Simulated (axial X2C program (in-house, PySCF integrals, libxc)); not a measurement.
**A two-component session on DsS⁺: EOM-IP-CCSD levels**

Wanted for DsS⁺: EOM-IP-CCSD levels, at the two-component level.

Program: an in-house X2C program for linear molecules on PySCF integrals. Level of theory: two-component X2C with atomic mean-field terms, Ds dyall-cv3z, S dyall-av3z. These are calculated values, not measurements.

## (1) Input

File task.json:

```json
{"zs": [110, 16], "q": 1, "bas": ["dyall-cv3z", "dyall-av3z"], "r0": 2.1, "eom": "ip", "rq": 0, "thr": -2.0, "nmax": 95, "grid": [1, 0.96, 1.045, 0.92, 1.09, 1.15]}
```

Keys: zs atomic numbers; q charge; bas basis sets; r0 starting distance in Å; eom kind of EOM run; thr threshold in hartree for freezing inner shells (an s shell follows its p shell); nmax most natural virtual spinors; grid distances as factors.

On the command line:

```
> python soeom_b.py task.json out
```

Nuclei are Gaussian, cores are contracted, and the Gaunt term is on.

## (2) EOM-IP-CCSD at 2.073 Å

The scan is centred on the PBE0 minimum at charge 0, found in a step that isn't shown, not on the typed r0.

Reference: the closed shell DsS; 16 electrons correlated and 110 frozen, 94 virtual spinors; roots sought by Ω: 1/2: 4, 3/2: 3, 5/2: 1.

Output:

```text
two-component X2C + atomic mean field  HF
basis functions 283  fitting functions 1258  grid points 5081
iter        total energy     max residual
   1     -45348.421291788     3.00e+01
   2     -45354.303284944     4.72e-02
   3     -45354.317528829     6.40e-02
   4     -45354.346182704     2.72e-03
   5     -45354.346741256     1.51e-03
   6     -45354.346978810     1.30e-03
   7     -45354.347099297     7.04e-04
   8     -45354.347253018     4.70e-04
   9     -45354.347334011     3.04e-04
  10     -45354.347363378     1.85e-04
  11     -45354.347375369     9.64e-05
  12     -45354.347377706     3.65e-05
  13     -45354.347377936     1.45e-05
  14     -45354.347377990     7.46e-06
  15     -45354.347378017     4.97e-06
  16     -45354.347378023     1.92e-06
  17     -45354.347378023     9.48e-07
converged
one-electron -61869.90221679  Coulomb 16829.83606382  exact exchange -705.11912468  xc functional 0.00000000  nuclear repulsion 449.27732331  atomic mean-field constant -58.43942368
correlated 16  virtual 314  natural virtual 94  E(MP2) -0.543245445  MP2 remainder -0.043496813
iter   CCSD correlation   residual
   1     -0.453622422   2.75e-01
   2     -0.477080819   1.48e-01
   3     -0.483675643   4.87e-02
   4     -0.484957578   2.29e-02
   5     -0.485355236   1.16e-02
   6     -0.485481117   5.47e-03
   7     -0.485516814   3.10e-03
   8     -0.485579147   1.65e-03
   9     -0.485563615   9.20e-04
  10     -0.485576602   4.26e-04
  11     -0.485569319   1.91e-04
  12     -0.485573382   9.80e-05
  13     -0.485572427   5.32e-05
  14     -0.485573738   3.07e-05
  15     -0.485573891   1.52e-05
  16     -0.485573919   8.94e-06
  17     -0.485573869   4.66e-06
  18     -0.485573830   2.84e-06
  19     -0.485573772   1.88e-06
  20     -0.485573794   1.23e-06
  21     -0.485573752   8.02e-07
  22     -0.485573760   4.84e-07
(T) -0.029959071  T1 0.0535  D1 0.1251  max T2 0.100
EOM-IP-CCSD roots
2*Omega      energy/Eh   energy/eV  one-particle weight
    1       0.34537251      9.3981      0.942
    1       0.41496498     11.2918      0.920
    1       0.48489139     13.1946      0.875
    1       0.51715261     14.0724      0.004
    3       0.40939075     11.1401      0.917
    3       0.47575678     12.9460      0.869
    3       0.50366111     13.7053      0.025
    5       0.35349783      9.6192      0.914
```

T1 in the output is the amplitude norm over the root of the electron number; divide by √2 for the Lee–Taylor value.

| Ω | vertical IE (eV) | above lowest (cm⁻¹) | spinor | weight |
| --- | --- | --- | --- | --- |
| 1/2 | 9.398 | 0 | 36% S pπ, 24% Ds dπ, 14% Ds pπ | 0.94 |
| 5/2 | 9.619 | 1780 | 98% Ds dδ | 0.91 |
| 3/2 | 11.140 | 14050 | 56% Ds dδ, 32% S pπ | 0.92 |
| 1/2 | 11.292 | 15270 | 35% Ds sσ, 34% Ds dσ, 13% S pπ | 0.92 |
| 3/2 | 12.946 | 28620 | 41% Ds dπ, 26% Ds dδ, 26% S pπ | 0.87 |
| 1/2 | 13.195 | 30620 | 49% Ds dπ, 20% S pπ, 16% S pσ | 0.88 |

Wall time 18 s (1 thread of Arm Neoverse V2, shared host); peak memory 1.1 GiB.

## (3) EOM-IP-CCSD at 1.990 Å

```
  Ω  vertical IE (eV)  above lowest (cm⁻¹)                          spinor  weight
1/2             9.286                    0  33% S pπ, 26% Ds dπ, 15% Ds pπ    0.95
5/2             9.602                 2550                       97% Ds dδ    0.92
3/2            11.262                15940             67% Ds dδ, 23% S pπ    0.92
1/2            11.354                16680  37% Ds sσ, 34% Ds dσ, 10% S pπ    0.93
3/2            13.255                32010  43% Ds dπ, 31% S pπ, 18% Ds dδ    0.86
1/2            13.510                34060   46% Ds dπ, 23% S pπ, 17% S pσ    0.88
```

It took 17 s on 1 thread of Arm Neoverse V2, shared host; peak memory 1.2 GiB.

## (4) EOM-IP-CCSD at 2.166 Å

```
  Ω  vertical IE (eV)  above lowest (cm⁻¹)                          spinor  weight
1/2             9.489                    0  41% S pπ, 22% Ds dπ, 12% Ds pπ    0.94
5/2             9.653                 1320                       98% Ds dδ    0.90
3/2            10.968                11930   43% S pπ, 42% Ds dδ, 7% Ds dπ    0.92
1/2            11.209                13870  33% Ds dσ, 32% Ds sσ, 16% S pπ    0.91
3/2            12.701                25910  38% Ds dπ, 38% Ds dδ, 20% S pπ    0.86
1/2            12.925                27710   50% Ds dπ, 15% S pσ, 15% S pπ    0.87
```

It took 20 s on 1 thread of Arm Neoverse V2, shared host; peak memory 1.2 GiB.

## (5) EOM-IP-CCSD at 1.907 Å

```csv
Ω,vertical IE (eV),above lowest (cm⁻¹),spinor,weight
1/2,9.149,0,"31% S pπ, 27% Ds dπ, 17% Ds pπ",0.95
5/2,9.605,3680,96% Ds dδ,0.93
3/2,11.365,17880,"75% Ds dδ, 16% S pπ",0.92
1/2,11.410,18230,"38% Ds sσ, 33% Ds dσ, 12% S pσ",0.93
1/2,13.887,38220,"40% Ds dπ, 24% S pπ, 20% S pσ",0.88
```

Wall time 17 s (1 thread of Arm Neoverse V2, shared host); peak memory 1.2 GiB.

## (6) EOM-IP-CCSD at 2.260 Å

```
  Ω  vertical IE (eV)  above lowest (cm⁻¹)                          spinor  weight
1/2             9.539                    0  47% S pπ, 18% Ds dπ, 11% Ds pπ    0.93
5/2             9.704                 1330                       99% Ds dδ    0.89
3/2            10.755                 9800   54% S pπ, 29% Ds dδ, 8% Ds dπ    0.92
1/2            11.119                12740  33% Ds dσ, 29% Ds sσ, 18% S pπ    0.90
3/2            12.554                24310  48% Ds dδ, 35% Ds dπ, 13% S pπ    0.84
1/2            12.741                25820  50% Ds dπ, 16% Ds sσ, 15% S pσ    0.86
```

Run time: 20 s. Hardware: 1 thread of Arm Neoverse V2, shared host; peak memory 1.2 GiB.

## (7) EOM-IP-CCSD at 2.384 Å

```
  Ω  vertical IE (eV)  above lowest (cm⁻¹)                           spinor  weight
1/2             9.535                    0    57% S pπ, 13% Ds dπ, 9% Ds pπ    0.92
5/2             9.816                 2260                        99% Ds dδ    0.85
3/2            10.409                 7050    68% S pπ, 15% Ds dδ, 8% Ds dπ    0.92
1/2            11.026                12020  33% Ds dσ, 25% Ds sσ, 18% Ds dπ    0.88
3/2            12.490                23830    60% Ds dδ, 32% Ds dπ, 7% S pπ    0.80
1/2            12.616                24850   48% Ds dπ, 22% Ds sσ, 15% S pσ    0.82
```

Wall time 21 s (1 thread of Arm Neoverse V2, shared host); peak memory 1.2 GiB.

## (8) Curves of the states

Energies in eV from the lowest point of the lowest state; states are followed by energy order within each Ω.

```
R (Å)  (1)Ω=1/2  (1)Ω=5/2  (1)Ω=3/2  (2)Ω=1/2  (3)Ω=1/2
1.907    0.3925    0.8488    2.6090    2.6533    5.1306
1.990    0.0298    0.3459    2.0056    2.0973    4.2531
2.073    0.0000    0.2211    1.7420    1.8937    3.7965
2.166    0.2165    0.3807    1.6959    1.9365    3.6520
2.260    0.5813    0.7458    1.7969    2.1615    3.7830
2.384    1.1573    1.4374    2.0311    2.6474    4.2382
```

Constants where two fits of the minimum agree (masses 281.000 and 31.972 u; curves that fail this test are left out):

```csv
state,Te (cm⁻¹),Re (Å),ωe (cm⁻¹)
(1)Ω=1/2,0,2.039,591
(1)Ω=5/2,1940,2.067,595
(1)Ω=3/2,13780,2.141,434
(2)Ω=1/2,15340,2.102,518
(3)Ω=1/2,29610,2.163,550
```

## (9) Summary of results

| quantity | value |
| --- | --- |
| lowest root at 2.073 Å | Ω = 1/2, 9.398 eV |
| next root with a one-particle weight over 0.6 | Ω = 5/2, about 1780 cm⁻¹ higher |
| T1 of the reference | 0.038 |
| lowest state, Re and ωe | 2.039 Å, 591 cm⁻¹ |

In words: Removing an electron from the reference determinant of DsS costs 9.40 eV and empties a spinor of 36% S pπ, 24% Ds dπ, 14% Ds pπ. Errors of 0.1 to 0.3 eV are usual at this size, and roots led by higher excitations are left out, as are roots with a one-particle weight under 0.6, so the list is incomplete, and low states of that kind can be missing. T1 or the largest double amplitude of the reference is raised, which lowers the reliability. The bond is 0.035 Å shorter than in the closed-shell reference at CCSD (2.074 Å).
